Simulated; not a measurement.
# SrLi6: a trial structure relaxed

The task: take a trial cell of SrLi6 to zero force and stress.

Method: DFT PBE, scalar-relativistic, plane waves, PAW.

## Step 1: The structure to begin with

Symmetry: Pm-3m, No. 221, cubic system. Conventional cell: a = 4.540 Å, b = 4.540 Å, c = 4.540 Å, α = 90.00°, β = 90.00°, γ = 90.00°. Li (site symmetry 4mm) has 5 Li at 1.83 to 1.91 Å as nearest neighbours. Around Sr (site symmetry m-3m) lie 24 Li at 3.34 Å.

Structure file:

```cif
data_structure
_symmetry_space_group_name_H-M 'P 1'
_symmetry_Int_Tables_number 1
_cell_length_a 4.5402
_cell_length_b 4.5402
_cell_length_c 4.5402
_cell_angle_alpha 90.000
_cell_angle_beta 90.000
_cell_angle_gamma 90.000
_cell_volume 93.59
loop_
_atom_site_label
_atom_site_type_symbol
_atom_site_fract_x
_atom_site_fract_y
_atom_site_fract_z
_atom_site_occupancy
Li1 Li 0.00000 0.00000 0.29823 1
Li2 Li 0.00000 0.00000 0.70177 1
Li3 Li 0.29823 0.00000 0.00000 1
Li4 Li 0.70177 0.00000 0.00000 1
Li5 Li 0.00000 0.29823 0.00000 1
Li6 Li 0.00000 0.70177 0.00000 1
Sr1 Sr 0.50000 0.50000 0.50000 1
```

Recipe of the guess: species swapped into a database cell of SmB6 (Pm-3m, No. 221), with Sr on the Sm sites and Li on the B sites. Its size is a rough estimate.

## Step 2: Probe: one point on a coarse mesh

Contents of input.yaml:

```yaml
crystal:
  lattice:
    - [4.54022791, 0.0, 0.0]
    - [0.0, 4.54022791, 0.0]
    - [0.0, 0.0, 4.54022791]
  atoms:
    - { symbol: Li, position: [0.0, 0.0, 0.29822999] }
    - { symbol: Li, position: [0.0, 0.0, 0.70177001] }
    - { symbol: Li, position: [0.29822999, 0.0, 0.0] }
    - { symbol: Li, position: [0.70177001, 0.0, 0.0] }
    - { symbol: Li, position: [0.0, 0.29822999, 0.0] }
    - { symbol: Li, position: [0.0, 0.70177001, 0.0] }
    - { symbol: Sr, position: [0.5, 0.5, 0.5] }
basis:
  ecutwfc: 420
kpoints:
  mp_grid: { grid: [4, 4, 4] }
hamiltonian:
  xc: pbe
scf:
  occupations: { method: gaussian, width: 0.1 }
  lower_state_search: "off"
output:
  forces: true
  stress: true
  eigenvalues: true
```

Run with:

```bash
$ dft run input.yaml --threads 1 --pin off --max-ram 2048MiB --backend cpu --events-out ev --progress --plain --runs-dir out
```

Standard output (excerpt; [...] marks lines left out):

```text
Warning: RAYON_NUM_THREADS=1 ignored (pool sized by the plan → 1); use --threads N
[...]
Pseudopotentials: kind: paw
Pseudopotential: Li, paw, valence charge 3, recommended cutoff 420 eV (normal), Li.paw
Pseudopotential: Sr, paw, valence charge 10, recommended cutoff 420 eV (normal), Sr.paw
Functional definition: PBE
[...]
Crystal: 7 atoms, lattice volume = 93.591 Å³
Basis set: ecut = 420 eV, 1839 PW (Γ), exchange–correlation on 64×64×64 points (8 copies of the dense FFT grid, shifted against one another)
Bands: 21, of which v1, the nominal top of the filled ones, is band 14 counted from 1 (13 counted from 0)
Symmetry: 48 space group operations
Space group: Pm-3m (ITA 221), of the structure as read, at distance tolerance 4.5e-5 Å
[...]
E sigma→0 (E₀):  -4761.064226 eV
Entropy (-TS):   -0.020380 eV (-2.911 meV/atom)
Fermi energy:    5.952516 eV
[...]
--- Forces (eV/Å), atoms counted from 1 ---
  atom   1  Li     0.00000000     0.00000000     3.58629186
  atom   2  Li     0.00000000     0.00000000    -3.58629186
  atom   3  Li     3.58629186     0.00000000     0.00000000
  atom   4  Li    -3.58629186    -0.00000000     0.00000000
  atom   5  Li    -0.00000000     3.58629186     0.00000000
  atom   6  Li     0.00000000    -3.58629186     0.00000000
  atom   7  Sr     0.00000000     0.00000000     0.00000000
[...]
--- Stress (GPa, compression-positive) ---
       38.471762       0.000000       0.000000
        0.000000      38.471762       0.000000
        0.000000       0.000000      38.471762
  P = ⅓ Tr σ = 38.4718 GPa (384.718 kbar)
--- Band table (eV; the first three rows and the last of 10) ---
[... band rows left out ...]
[...]
```

Run time: 1.3 s. Hardware: 1 thread of Arm Neoverse V2, shared host; peak memory 0.3 GiB.

The probe gives pressure 38.5 GPa, largest force 3.59 eV/Å, gap on this mesh none (metal). A guess like this is first relaxed loosely on the coarse mesh.

## Step 3: Coarse relaxation

input.yaml: that of step 2 with these lines changed.

```diff
@@ -26 +26,6 @@
   eigenvalues: true
+relax:
+  adjacent_minimum: "off"
+  f_tol: 0.04
+  max_steps: 70
+  cell: { stress_tol: 0.4 }
```

Run with:

```bash
$ dft run input.yaml --threads 1 --pin off --max-ram 2048MiB --backend cpu --events-out ev --progress --plain --runs-dir out
```

Standard output:

```text
Warning: RAYON_NUM_THREADS=1 ignored (pool sized by the plan → 1); use --threads N
Engine: dft, aarch64-unknown-linux-gnu
[... 4 set-up lines as earlier in the session ...]
  parameter kappa = 0.804
  parameter beta = 0.06672455060314922
  exchange = pbe_x(kappa = kappa, mu = beta*pi^2/3)
  correlation = pbe_c(beta = beta)
Crystal: 7 atoms, lattice volume = 93.591 Å³
Basis set: ecut = 420 eV, 1839 PW (Γ), exchange–correlation on 64×64×64 points (8 copies of the dense FFT grid, shifted against one another)
Bands: 21, of which v1, the nominal top of the filled ones, is band 14 counted from 1 (13 counted from 0)
[... 2 set-up lines as earlier in the session ...]
k-points: 10 of 64
Non-local potential: Li, projectors of the file, l = 0: 3, l = 1: 2, l = 2: 1
Non-local potential: Sr, projectors of the file, l = 0: 3, l = 1: 2, l = 2: 2
PAW form: soft (Blöchl's): semilocal exchange-correlation on the pseudo side does not see the compensation charge
PAW one-centre angular grid: Li, 110 points (default); XC on 64 Gauss nodes
PAW one-centre angular grid: Sr, 110 points (default); XC on 64 Gauss nodes
Initial density: superposition of atomic densities (neutral atoms: chi_scale 0, normalization atom), corrected by the library's trained network
Initial wavefunctions: pseudopotential atomic-orbital guess
Functional: x = pbe(κ = 0.804, μ = 0.2195149727645171), c = pbe(β = 0.06672455060314922)
SCF iter   1: F=—  HF=-4761.135820 eV  |F-HF|=—  |Δ(HF+E_count)|=         —  Δρ=9.22e-3  dr2=1.81e-1  ethr=1.77e-3  ⟨swp⟩=7.5  Hψ=1277  notcnv=0
preconditioner: auto → Kerker (q_TF=auto, 2.231 Å⁻¹)  [metal: Δε(μ)=0.037 eV  Ē_g=3.894 eV  σ=0.100 eV  W_gap=0.21  n_scr=18 (ndim 8)  ℏωp=10.9 eV  f_vac=0.000  D(μ)=4.84/eV (n_scr^D=32)]
SCF iter   2: F=—  HF=-4761.101404 eV  |F-HF|=—  |Δ(HF+E_count)|=   3.44e-2  Δρ=5.96e-3  dr2=7.78e-2  ethr=6.47e-4  ⟨swp⟩=1.6  Hψ=297  notcnv=0  defer=1
SCF iter   3: F=—  HF=-4761.075297 eV  |F-HF|=—  |Δ(HF+E_count)|=   2.61e-2  Δρ=1.48e-3  dr2=2.88e-3  ethr=2.78e-4  ⟨swp⟩=2.4  Hψ=317  notcnv=0  defer=1
SCF iter   4: F=—  HF=-4761.074453 eV  |F-HF|=—  |Δ(HF+E_count)|=   8.44e-4  Δρ=2.95e-4  dr2=2.19e-4  ethr=1.03e-5  ⟨swp⟩=2.1  Hψ=247  notcnv=0  defer=1
SCF iter   5: F=—  HF=-4761.074401 eV  |F-HF|=—  |Δ(HF+E_count)|=   5.13e-5  Δρ=8.38e-5  dr2=9.24e-6  ethr=7.83e-7  ⟨swp⟩=2.0  Hψ=238  notcnv=0  defer=1
SCF iter   6: F=—  HF=-4761.074416 eV  |F-HF|=—  |Δ(HF+E_count)|=   1.44e-5  Δρ=2.52e-5  dr2=7.88e-7  ethr=3.30e-8  ⟨swp⟩=2.4  Hψ=255  notcnv=0  defer=11
SCF iter   7: F=-4761.074416 eV  HF=-4761.074416 eV  |F-HF|=6.22e-9  |Δ(HF+E_count)|=   1.42e-8  Δρ=6.31e-6  dr2=4.35e-8  ethr=3.57e-10  ⟨swp⟩=10.4  Hψ=1120  notcnv=0
SCF 1 converged in 7 iterations: F = -4761.074416 eV  dr2 = 4.35e-8
relax step   1: F+E_penalty+E_count = -4761.07441584 eV  Δ(F+E_penalty+E_count) = +0.000e0 eV  max|allowed force component| = 3.586e0 eV/Å  Δτ_max = 0.0000 Å  P = +38.472 GPa  Ω = 93.591 Å³  (7 SCF iters, dr2 threshold 1.00e-7 eV, accepted)
Crystal: 7 atoms, lattice volume = 108.008 Å³
Basis set: ecut = 420 eV, 2103 PW (Γ), exchange–correlation on 64×64×64 points (8 copies of the dense FFT grid, shifted against one another)
Initial density: handed on by an earlier stage of this run
Initial wavefunctions: those handed on with the density
iter 1 solved again at ethr=2.73e-3 eV; its pass at ethr=3.10e-3 eV (dr2=7.64e-1 eV) is discarded
SCF iter   1: F=—  HF=-4764.395518 eV  |F-HF|=—  |Δ(HF+E_count)|=         —  Δρ=1.56e-2  dr2=7.65e-1  ethr=2.73e-3  ⟨swp⟩=1.0  Hψ=1305  notcnv=0
preconditioner: auto → Kerker (q_TF=auto, 2.179 Å⁻¹)  [metal: Δε(μ)=0.081 eV  Ē_g=3.748 eV  σ=0.100 eV  W_gap=0.43  n_scr=18 (ndim 8)  ℏωp=10.1 eV  f_vac=0.000  D(μ)=5.29/eV (n_scr^D=56)]
SCF iter   2: F=—  HF=-4764.269715 eV  |F-HF|=—  |Δ(HF+E_count)|=   1.26e-1  Δρ=4.67e-3  dr2=7.79e-2  ethr=2.73e-3  ⟨swp⟩=1.1  Hψ=221  notcnv=0
preconditioner: auto → Resta (q_TF=auto, 2.179 Å⁻¹)  ε∞=8.1  [insulator: Δε(μ)=0.110 eV  Ē_g=3.780 eV  σ=0.100 eV  W_gap=0.51  n_scr=18 (ndim 8)  ℏωp=10.1 eV  f_vac=0.000  D(μ)=4.25/eV (n_scr^D=32)  ε∞_Penn≈8.1]
SCF iter   3: F=—  HF=-4764.254223 eV  |F-HF|=—  |Δ(HF+E_count)|=   1.55e-2  Δρ=1.11e-3  dr2=3.88e-3  ethr=2.78e-4  ⟨swp⟩=1.8  Hψ=271  notcnv=0
SCF iter   4: F=—  HF=-4764.253917 eV  |F-HF|=—  |Δ(HF+E_count)|=   3.05e-4  Δρ=7.19e-4  dr2=1.44e-3  ethr=1.38e-5  ⟨swp⟩=2.0  Hψ=257  notcnv=0
SCF iter   5: F=—  HF=-4764.253629 eV  |F-HF|=—  |Δ(HF+E_count)|=   2.88e-4  Δρ=2.20e-4  dr2=1.44e-4  ethr=5.15e-6  ⟨swp⟩=1.1  Hψ=205  notcnv=0
SCF iter   6: F=—  HF=-4764.253640 eV  |F-HF|=—  |Δ(HF+E_count)|=   1.08e-5  Δρ=4.21e-5  dr2=5.61e-6  ethr=5.13e-7  ⟨swp⟩=1.9  Hψ=218  notcnv=0
SCF iter   7: F=-4764.253639 eV  HF=-4764.253639 eV  |F-HF|=2.14e-9  |Δ(HF+E_count)|=   1.01e-6  Δρ=2.23e-6  dr2=6.59e-9  ethr=2.50e-9  ⟨swp⟩=8.1  Hψ=1077  notcnv=0
SCF 2 converged in 7 iterations: F = -4764.253639 eV  dr2 = 6.59e-9
relax step   2: F+E_penalty+E_count = -4764.25363923 eV  Δ(F+E_penalty+E_count) = -3.179e0 eV  max|allowed force component| = 2.187e0 eV/Å  Δτ_max = 0.0232 Å  P = +24.371 GPa  Ω = 108.008 Å³  energy of the carried Pulay correction = -6.324e-4 eV  (7 SCF iters, dr2 threshold 7.00e-7 eV, accepted)
Crystal: 7 atoms, lattice volume = 123.831 Å³
Basis set: ecut = 420 eV, 2469 PW (Γ), exchange–correlation on 64×64×64 points (8 copies of the dense FFT grid, shifted against one another)
iter 1 solved again at ethr=3.05e-3 eV; its pass at ethr=3.10e-3 eV (dr2=8.53e-1 eV) is discarded
SCF iter   1: F=—  HF=-4766.698478 eV  |F-HF|=—  |Δ(HF+E_count)|=         —  Δρ=1.46e-2  dr2=8.52e-1  ethr=3.05e-3  ⟨swp⟩=1.0  Hψ=1478  notcnv=0
preconditioner: auto → Kerker (q_TF=auto, 2.130 Å⁻¹)  [metal: Δε(μ)=0.034 eV  Ē_g=3.584 eV  σ=0.100 eV  W_gap=0.19  n_scr=18 (ndim 8)  ℏωp=9.4 eV  f_vac=0.000  D(μ)=6.34/eV (n_scr^D=56)]
SCF iter   2: F=—  HF=-4766.547487 eV  |F-HF|=—  |Δ(HF+E_count)|=   1.51e-1  Δρ=6.28e-3  dr2=1.68e-1  ethr=3.04e-3  ⟨swp⟩=1.1  Hψ=211  notcnv=0
SCF iter   3: F=—  HF=-4766.513932 eV  |F-HF|=—  |Δ(HF+E_count)|=   3.36e-2  Δρ=8.28e-4  dr2=2.35e-3  ethr=6.01e-4  ⟨swp⟩=2.4  Hψ=328  notcnv=0  defer=1
SCF iter   4: F=—  HF=-4766.513588 eV  |F-HF|=—  |Δ(HF+E_count)|=   3.44e-4  Δρ=2.23e-4  dr2=1.24e-4  ethr=8.38e-6  ⟨swp⟩=2.0  Hψ=288  notcnv=0  defer=1
SCF iter   5: F=—  HF=-4766.513657 eV  |F-HF|=—  |Δ(HF+E_count)|=   6.89e-5  Δρ=6.02e-5  dr2=9.01e-6  ethr=4.42e-7  ⟨swp⟩=2.1  Hψ=236  notcnv=0  defer=1
SCF iter   6: F=-4766.513655 eV  HF=-4766.513656 eV  |F-HF|=1.08e-7  |Δ(HF+E_count)|=   1.53e-6  Δρ=1.79e-5  dr2=5.34e-7  ethr=2.50e-9  ⟨swp⟩=9.6  Hψ=1182  notcnv=0
SCF 3 converged in 6 iterations: F = -4766.513655 eV  dr2 = 5.34e-7
relax step   3: F+E_penalty+E_count = -4766.51365550 eV  Δ(F+E_penalty+E_count) = -2.260e0 eV  max|allowed force component| = 8.183e-1 eV/Å  Δτ_max = 0.0399 Å  P = +14.657 GPa  Ω = 123.831 Å³  energy of the carried Pulay correction = -1.231e-3 eV  (6 SCF iters, dr2 threshold 7.00e-7 eV, accepted)
[... from here on, the SCF cycles and remarks between the steps are left out ...]
relax step   4: F+E_penalty+E_count = -4767.80659020 eV  Δ(F+E_penalty+E_count) = -1.293e0 eV  max|allowed force component| = 2.781e-2 eV/Å  Δτ_max = 0.0262 Å  P = +8.561 GPa  Ω = 141.071 Å³  energy of the carried Pulay correction = -1.793e-3 eV  (6 SCF iters, dr2 threshold 7.00e-7 eV, accepted)
relax step   5: F+E_penalty+E_count = -4768.59094352 eV  Δ(F+E_penalty+E_count) = -7.844e-1 eV  max|allowed force component| = 4.553e-2 eV/Å  Δτ_max = 0.0165 Å  P = +4.808 GPa  Ω = 160.343 Å³  energy of the carried Pulay correction = -2.334e-3 eV  (6 SCF iters, dr2 threshold 7.00e-7 eV, accepted)
relax step   6: F+E_penalty+E_count = -4769.01179841 eV  Δ(F+E_penalty+E_count) = -4.209e-1 eV  max|allowed force component| = 5.028e-2 eV/Å  Δτ_max = 0.0136 Å  P = +2.029 GPa  Ω = 180.753 Å³  energy of the carried Pulay correction = -2.828e-3 eV  (5 SCF iters, dr2 threshold 7.00e-7 eV, accepted)
relax step   7: F+E_penalty+E_count = -4769.12565924 eV  Δ(F+E_penalty+E_count) = -1.139e-1 eV  max|allowed force component| = 3.668e-2 eV/Å  Δτ_max = 0.0091 Å  P = +0.113 GPa  Ω = 198.823 Å³  energy of the carried Pulay correction = -3.210e-3 eV  (6 SCF iters, dr2 threshold 7.00e-7 eV, accepted)
relax step   8: F+E_penalty+E_count = -4769.34152377 eV  Δ(F+E_penalty+E_count) = -2.159e-1 eV  max|allowed force component| = 2.872e-2 eV/Å  Δτ_max = 0.0000 Å  P = +1.401 GPa  Ω = 198.823 Å³  stress off target by 1.40e0 GPa  SCF on the basis re-selected at this cell (its energy is not comparable with the rows above)  (6 SCF iters)
relax step   9: F+E_penalty+E_count = -4769.43157646 eV  Δ(F+E_penalty+E_count) = -9.005e-2 eV  max|allowed force component| = 9.706e-3 eV/Å  Δτ_max = 0.0062 Å  P = +0.613 GPa  Ω = 213.626 Å³  energy of the carried Pulay correction = -1.416e-4 eV  (5 SCF iters, dr2 threshold 7.00e-7 eV, accepted)
relax step  10: F+E_penalty+E_count = -4769.45786343 eV  Δ(F+E_penalty+E_count) = -2.629e-2 eV  max|allowed force component| = 8.892e-3 eV/Å  Δτ_max = 0.0101 Å  P = -0.141 GPa  Ω = 234.620 Å³  energy of the carried Pulay correction = -4.539e-4 eV  (6 SCF iters, dr2 threshold 7.00e-7 eV, accepted)
Basis set: ecut = 420 eV, 4625 PW (Γ), exchange–correlation on 90×90×90 points (8 copies of the dense FFT grid, shifted against one another)
iter 1 solved again at ethr=9.22e-7 eV; its pass at ethr=3.10e-3 eV (dr2=2.58e-4 eV) is discarded
SCF iter   1: F=—  HF=-4769.455846 eV  |F-HF|=—  |Δ(HF+E_count)|=         —  Δρ=2.97e-4  dr2=9.96e-6  ethr=9.22e-7  ⟨swp⟩=3.2  Hψ=1901  notcnv=0
preconditioner: auto → Kerker (q_TF=auto, 1.914 Å⁻¹)  [metal: Δε(μ)=0.065 eV  Ē_g=2.666 eV  σ=0.100 eV  W_gap=0.34  n_scr=26 (ndim 8)  ℏωp=6.9 eV  f_vac=0.000  D(μ)=6.79/eV (n_scr^D=56)]
SCF iter   2: F=—  HF=-4769.457585 eV  |F-HF|=—  |Δ(HF+E_count)|=   1.74e-3  Δρ=1.50e-4  dr2=1.45e-6  ethr=3.56e-8  ⟨swp⟩=2.4  Hψ=350  notcnv=0
SCF iter   3: F=—  HF=-4769.458124 eV  |F-HF|=—  |Δ(HF+E_count)|=   5.39e-4  Δρ=2.37e-5  dr2=2.77e-7  ethr=5.18e-9  ⟨swp⟩=2.0  Hψ=364  notcnv=0
SCF iter   4: F=—  HF=-4769.458137 eV  |F-HF|=—  |Δ(HF+E_count)|=   1.33e-5  Δρ=3.45e-6  dr2=3.40e-8  ethr=9.88e-10  ⟨swp⟩=2.0  Hψ=347  notcnv=0
SCF iter   5: F=-4769.458137 eV  HF=-4769.458137 eV  |F-HF|=6.55e-10  |Δ(HF+E_count)|=   2.21e-7  Δρ=4.15e-7  dr2=1.11e-9  ethr=1.60e-11  ⟨swp⟩=5.4  Hψ=990  notcnv=0
SCF 11 converged in 5 iterations: F = -4769.458137 eV  dr2 = 1.11e-9
relax step  11: F+E_penalty+E_count = -4769.45813744 eV  Δ(F+E_penalty+E_count) = -2.740e-4 eV  max|allowed force component| = 8.967e-3 eV/Å  Δτ_max = 0.0000 Å  P = -0.141 GPa  Ω = 234.620 Å³  stress off target by 1.41e-1 GPa  SCF on the basis re-selected at this cell (its energy is not comparable with the rows above)  (5 SCF iters)
basis re-selected at this cell: Δ(F+E_penalty+E_count) = -2.740e-4 eV, ΔP = +0.000 GPa vs the last step (what re-selecting the basis moved, of the pressure what is left beyond the Pulay correction that the steps carried, after the strain that the cell walked since its last selection, with what the two solves' SCF thresholds leave and, on support functions, any second-order correction that the steps lacked; it is no measure of the basis error at this ecutwfc). The dense FFT grid was sized anew with the basis: this SCF ran on 45×45×45 points, the steps before it on 40×40×40, so part of this shift can come from that change (see relax.cell in the input reference). This SCF's stress stands 1.41e-1 GPa from its target on what of the cell is left free (relax.cell.stress_tol is 4.00e-1 GPa) and its largest allowed force component is 8.97e-3 eV/Å (relax.f_tol is 4.00e-2 eV/Å): within both
SCF converged after 5 iterations
Free energy (F): -4769.458137 eV
Harris-Foulkes:  -4769.458137 eV  (|F-HF|=6.55e-10)
Internal energy: -4769.424208 eV  (E = F + TS)
E sigma→0 (E₀):  -4769.441173 eV
Entropy (-TS):   -0.033930 eV (-4.847 meV/atom)
Fermi energy:    1.165398 eV
--- Per-component energies (eV) ---
  E_band       = -734.471623
  E_kinetic    = 365.733516
  E_local      = -1785.189335  (includes V_loc(G=0)·N_el)
  E_nonlocal   = 2.911439
  E_hartree    = 515.899785
  E_xc         = -228.967222
  E_vxc        = -233.467709  (∫ρ·V_xc dr)
  E_paw        = -2820.687962  (= ΣΔE_a)
  E_vpaw       = -116.259245  (= ΣTr[D̂ρ^β])
  E_aug_tail   = 0.000067  (compensation charges beyond the density's cutoff)
  E_ewald      = -819.124496
  E_smearing   = -0.033930  (= −TS)
  E_closure    = 0.000000  (closes the sum)
  Σ components = -4769.458137   (vs F -4769.458137, Δ=0.00e0)
--- Forces (eV/Å), atoms counted from 1 ---
  atom   1  Li     0.00000000     0.00000000     0.00896679
  atom   2  Li    -0.00000000    -0.00000000    -0.00896679
  atom   3  Li     0.00896679    -0.00000000     0.00000000
  atom   4  Li    -0.00896679     0.00000000    -0.00000000
  atom   5  Li     0.00000000     0.00896679    -0.00000000
  atom   6  Li    -0.00000000    -0.00896679     0.00000000
  atom   7  Sr     0.00000000    -0.00000000    -0.00000000
  max |Σ_I F_I| component: 4.63e-18 eV/Å
--- Stress (GPa, compression-positive) ---
       -0.140524      -0.000000      -0.000000
       -0.000000      -0.140524      -0.000000
       -0.000000      -0.000000      -0.140524
  P = ⅓ Tr σ = -0.1405 GPa (-1.405 kbar)
--- Band table (eV; the first three rows and the last of 10) ---
  k-point 0: bands = ["-46.0397", "-46.0011", "-46.0011", "-45.9779", "-45.9779", "-45.9779", "-36.2688", "-18.1776", "-18.1776", "-18.1776", "-1.9949", "0.6310", "1.0929", "1.0929", "1.0929", "1.4350", "1.4350", "3.1153", "3.1153", "3.1153", "4.1749"]
  k-point 1: bands = ["-46.0369", "-46.0073", "-46.0011", "-45.9779", "-45.9779", "-45.9746", "-36.2688", "-18.1781", "-18.1776", "-18.1776", "-1.7885", "-0.1993", "1.0231", "1.2149", "1.2149", "1.6323", "2.5343", "2.6583", "2.6583", "3.1701", "3.2703"]
  k-point 2: bands = ["-46.0329", "-46.0138", "-46.0011", "-45.9779", "-45.9779", "-45.9720", "-36.2688", "-18.1786", "-18.1775", "-18.1775", "-1.3056", "-1.0210", "1.1389", "1.4003", "1.4003", "2.1649", "2.2480", "2.2480", "2.2799", "3.0924", "3.5148"]
  k-point 9: bands = ["-46.0138", "-46.0138", "-46.0138", "-46.0040", "-45.9652", "-45.9652", "-36.2688", "-18.1784", "-18.1784", "-18.1784", "-0.6428", "0.3556", "0.3556", "0.3556", "0.7963", "0.7963", "0.7963", "1.6801", "3.9921", "3.9921", "4.3731"]
--- Relaxed structure (9 steps of the walk, 9 accepted, 2 SCFs on fresh bases) ---
  F+E_penalty+E_count = -4769.45813744 eV   max|allowed force component| = 8.967e-3 eV/Å   (the final SCF, on the basis selected at the relaxed cell)
  cell:  # Å, volume = 234.6197 Å³
    - [6.167674831362549, 5.0876649364229476e-33, 1.2839532962581575e-33]
    - [7.141990210435999e-33, 6.167674831362549, -2.5679065925163143e-34]
    - [4.108650548026103e-33, 0.0, 6.167674831362549]
  atoms:
    - { symbol: Li, position: [-9.279049320300276e-19, -3.0020453683324414e-19, 0.3056640319338103] }
    - { symbol: Li, position: [-9.27904932030028e-19, -3.00204536833244e-19, 0.6943359680661899] }
    - { symbol: Li, position: [0.3056640319338103, -3.002045368332452e-19, -6.822830382573741e-19] }
    - { symbol: Li, position: [0.6943359680661899, -3.0020453683324467e-19, -6.822830382573739e-19] }
    - { symbol: Li, position: [-9.27904932030028e-19, 0.3056640319338103, -6.822830382573738e-19] }
    - { symbol: Li, position: [-9.279049320300287e-19, 0.6943359680661899, -6.82283038257374e-19] }
    - { symbol: Sr, position: [0.49999999999999994, 0.49999999999999994, 0.49999999999999994] }
```

Wall time 23 s (1 thread of Arm Neoverse V2, shared host); peak memory 0.41 GiB.

Step by step:

```csv
step,E - E(step 1) (eV/cell),largest force component (eV/Å),pressure (GPa),volume (Å³)
1,0.0000,3.5863,38.47,93.59
2,-3.1792,2.1868,24.37,108.01
3,-5.4392,0.8183,14.66,123.83
4,-6.7322,0.0278,8.56,141.07
5,-7.5165,0.0455,4.81,160.34
6,-7.9374,0.0503,2.03,180.75
7,-8.0512,0.0367,0.11,198.82
8,-8.2671,0.0287,1.40,198.82
9,-8.3572,0.0097,0.61,213.63
10,-8.3834,0.0089,-0.14,234.62
11,-8.3837,0.0090,-0.14,234.62
```

Step 1 is the start. Steps 8, 11 each repeat the geometry before them on a plane-wave basis chosen anew, so the energy can jump there without any move.

|  | before | after | change |
| --- | --- | --- | --- |
| a (Å) | 4.540 | 6.168 | +35.8 % |
| b (Å) | 4.540 | 6.168 | +35.8 % |
| c (Å) | 4.540 | 6.168 | +35.8 % |
| volume (Å³/atom) | 13.37 | 33.52 | +150.7 % |
| shortest distance (Å) | 1.832 | 2.397 | +30.8 % |
| space group (0.01 Å) | Pm-3m | Pm-3m | same |

The run keeps the 48 symmetry operations of the start, so it could not have lowered the symmetry.

(Part 1 of 2 ends here.)
